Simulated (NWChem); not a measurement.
# C2H2ClF; SMILES C=C(F)Cl

```xyz
6

C     -1.1824     1.1530     0.0000
C     -0.0579     0.4482     0.0000
F      1.1380     1.0040     0.0000
Cl     0.0280    -1.2671     0.0000
H     -2.1495     0.6546     0.0000
H     -1.1270     2.2422     0.0000
```
Atoms are numbered in this order, from 1.

Program: NWChem. Pople sets run with spherical d functions. All runs use the structure optimised with PBE0/def2-SVP. B3LYP is NWChem's, with the RPA form of VWN correlation. Vertical excitations in the gas phase; the lowest state need not have the same character in each row.

```
level                          lowest excitation, singlet (eV)  oscillator strength of that lowest state  lowest state with f > 0.02, singlet (eV)  orbital gap (eV)
-----------------------------  -------------------------------  ----------------------------------------  ----------------------------------------  ----------------
PBE/6-31+G*, full TDDFT                                   6.03                                     0.003                                      6.56              5.25
B3LYP/6-31+G*, full TDDFT                                 6.35                                     0.003                                      6.80              6.95
LRC-wPBEh/6-31+G*, full TDDFT                             6.76                                     0.003                                      7.03             10.94
BHandHLYP/6-31+G*, full TDDFT                             6.85                                     0.003                                      7.14              9.47
```
